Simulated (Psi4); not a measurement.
**C2H6AlCl (dimethylaluminum chloride): B3LYP/STO-3G**

Aim: the vertical singlet–triplet gap of C2H6AlCl (dimethylaluminum chloride) at B3LYP/STO-3G, from 2 runs. 

Program for the calculation: Psi4 1.11.

## (1) Starting point

C2H6AlCl: 10 atoms, total charge 0, spin state singlet. As SMILES, `[CH3][Al]([CH3])[Cl]`. Geometry: relaxed at PBE0-D4/def2-TZVP.

Bond lengths: C1–Al2 1.942 Å, Al2–C3 1.942 Å, Al2–Cl4 2.114 Å, C1–H5 1.092 Å, C1–H6 1.095 Å, C1–H7 1.095 Å, C3–H8 1.095 Å, C3–H9 1.093 Å, C3–H10 1.094 Å. Some angles: C1–Al2–C3 125.8°, C1–Al2–Cl4 117.8°, C3–Al2–Cl4 116.4°, Al2–C1–H5 112.5°, Al2–C1–H6 110.7°, Al2–C1–H7 110.7°, Al2–C3–H8 110.7°, Al2–C3–H9 112.6°, Al2–C3–H10 110.7°, H5–C1–H6 108.1°.

## (2) The energy at B3LYP/STO-3G

The input, c2h6alcl.dat:

```
memory 1600 mb

molecule system {
  0 1
  C     -0.517700     1.358200    -0.989200
  Al    -0.252300    -0.446600    -0.322400
  C      0.742200    -0.932200     1.273500
  Cl    -1.112300    -2.038200    -1.415400
  H     -1.121400     1.383800    -1.898300
  H     -1.010200     1.981400    -0.235400
  H      0.443800     1.835600    -1.206000
  H      0.102400    -1.471200     1.979300
  H      1.158700    -0.063300     1.788800
  H      1.566900    -1.607500     1.025200
  symmetry c1
}

set basis STO-3G
set puream true
set scf_type pk
set dft_radial_points 99
set dft_spherical_points 590

energy("b3lyp")
print_variables()
```

The run is started by

```sh
$ psi4 -n 1 c2h6alcl.dat c2h6alcl.out
```

c2h6alcl.out:

```text
[...]
  Running in c1 symmetry.
[...]
  Nuclear repulsion =  189.762243294910661
[...]
  Multiplicity = 1
[...]
  Nalpha       = 24
  Nbeta        = 24
[...]
    Number of basis functions: 34
[...]
   @RKS iter   1:  -773.63362479296711   -2.22589e+00   8.50155e-03 DIIS/ADIIS
[...]
   @RKS iter   6:  -773.70594951427222   -4.99878e-07   7.85154e-07 DIIS
[...]
    Orbital Energies [Eh]
    ---------------------
    Doubly Occupied:
       1A   -100.338031     2A    -55.483046     3A     -9.948302
       4A     -9.947542     5A     -9.150837     6A     -6.926240
       7A     -6.917024     8A     -6.915840     9A     -4.016227
      10A     -2.507447    11A     -2.503639    12A     -2.498719
      13A     -0.701812    14A     -0.645954    15A     -0.638344
      16A     -0.363279    17A     -0.360971    18A     -0.356088
      19A     -0.354429    20A     -0.344282    21A     -0.249346
      22A     -0.241646    23A     -0.219026    24A     -0.197699
[...]
  @RKS Final Energy:  -773.70594951427222
   => Energetics <=
    Nuclear Repulsion Energy =            189.7622432949106610
    One-Electron Energy =               -1448.7642859255292933
    Two-Electron Energy =                 533.7296783917732910
    DFT Exchange-Correlation Energy =     -48.4335852754267719
    Empirical Dispersion Energy =           0.0000000000000000
    VV10 Nonlocal Energy =                  0.0000000000000000
    Total Energy =                       -773.7059495142722199
[...]
 Multipole Moments:
 ------------------------------------------------------------------------------------
     Multipole            Electronic (a.u.)      Nuclear  (a.u.)        Total (a.u.)
 ------------------------------------------------------------------------------------
 L = 1.  Multiply by 2.5417464519 to convert [e a0] to [Debye]
 Dipole X            :         -3.5809162            4.0419775            0.4610613
 Dipole Y            :         -6.4824999            7.3400190            0.8575191
 Dipole Z            :         -4.5637991            5.1492524            0.5854533
 Magnitude           :                                                    1.1360775
[...]
```

Run time: 9.3 s. Hardware: 1 thread of Intel Xeon Platinum 8259CL at 2.50GHz (Skylake/Cascade Lake), shared host; peak memory 0.66 GiB.

## (3) The triplet

The input, c2h6alcl.inp:

```
memory 1.6 GB

molecule m {
  0 3
  C     -0.517700     1.358200    -0.989200
  Al    -0.252300    -0.446600    -0.322400
  C      0.742200    -0.932200     1.273500
  Cl    -1.112300    -2.038200    -1.415400
  H     -1.121400     1.383800    -1.898300
  H     -1.010200     1.981400    -0.235400
  H      0.443800     1.835600    -1.206000
  H      0.102400    -1.471200     1.979300
  H      1.158700    -0.063300     1.788800
  H      1.566900    -1.607500     1.025200
  symmetry c1
}

set basis STO-3G
set reference uks
set puream true
set scf_type pk
set dft_radial_points 99
set dft_spherical_points 590
set maxiter 100

energy_value, wavefunction = energy('b3lyp', return_wfn=True)
print_variables()
```

The run is started by

```sh
$ psi4 -n 1 c2h6alcl.inp c2h6alcl.out
```

c2h6alcl.out:

```text
[...]
  Running in c1 symmetry.
[...]
  Nuclear repulsion =  189.762243294910661
[...]
  Multiplicity = 3
[...]
  Nalpha       = 25
  Nbeta        = 23
[...]
    Number of basis functions: 34
[...]
   @UKS iter   1:  -773.37750429382197   -1.96977e+00   5.27791e-03 DIIS/ADIIS
[...]
   @UKS iter  10:  -773.42476902820511   -5.41047e-09   1.29895e-07 DIIS
[...]
   @S^2 Observed:                2.001358614E+00
[...]
    Orbital Energies [Eh]
    ---------------------
    Alpha Occupied:
       1A   -100.383764     2A    -55.333664     3A     -9.993936
       4A     -9.993794     5A     -9.191168     6A     -6.963797
       7A     -6.963045     8A     -6.955486     9A     -3.896347
      10A     -2.385990    11A     -2.385939    12A     -2.385609
      13A     -0.718112    14A     -0.669970    15A     -0.663460
      16A     -0.384785    17A     -0.378679    18A     -0.378477
      19A     -0.373073    20A     -0.350569    21A     -0.269489
      22A     -0.265467    23A     -0.236642    24A     -0.236359
      25A      0.088382
    Alpha Virtual:
[...]
  @UKS Final Energy:  -773.42476902820511
   => Energetics <=
    Nuclear Repulsion Energy =            189.7622432949106610
    One-Electron Energy =               -1448.9606055601102526
    Two-Electron Energy =                 534.1744468057062249
    DFT Exchange-Correlation Energy =     -48.4008535687117174
    Empirical Dispersion Energy =           0.0000000000000000
    VV10 Nonlocal Energy =                  0.0000000000000000
    Total Energy =                       -773.4247690282051053
  UHF NO Occupations:
  HONO-2 :   23  A 1.9995625
  HONO-1 :   24  A 1.0000000
[...]
 Multipole Moments:
 ------------------------------------------------------------------------------------
     Multipole            Electronic (a.u.)      Nuclear  (a.u.)        Total (a.u.)
 ------------------------------------------------------------------------------------
 L = 1.  Multiply by 2.5417464519 to convert [e a0] to [Debye]
 Dipole X            :         -3.6076987            4.0419775            0.4342789
 Dipole Y            :         -6.5321399            7.3400190            0.8078791
 Dipole Z            :         -4.5994797            5.1492524            0.5497727
 Magnitude           :                                                    1.0693534
[...]
```

Wall time 20 s (1 thread of Intel Xeon Platinum 8259CL at 2.50GHz (Skylake/Cascade Lake), shared host); peak memory 0.66 GiB.

## (4) Outcome

At B3LYP/STO-3G:

| quantity | value |
| --- | --- |
| singlet: total energy | -773.70595 Eh |
| singlet: dipole moment | 2.89 D |
| singlet: HOMO energy | -5.38 eV |
| singlet: LUMO energy | 3.42 eV |
| singlet: HOMO–LUMO gap | 8.79 eV |
| triplet: total energy | -773.42477 Eh |
| triplet: dipole moment | 2.72 D |
| triplet: ⟨S²⟩ | 2.001 |
| vertical energy of the triplet above the singlet | 7.651 eV |

In words: At this shape the triplet lies 7.65 eV (738 kJ/mol) above the singlet. In a minimal basis such a difference can be off by several eV, whatever the method.
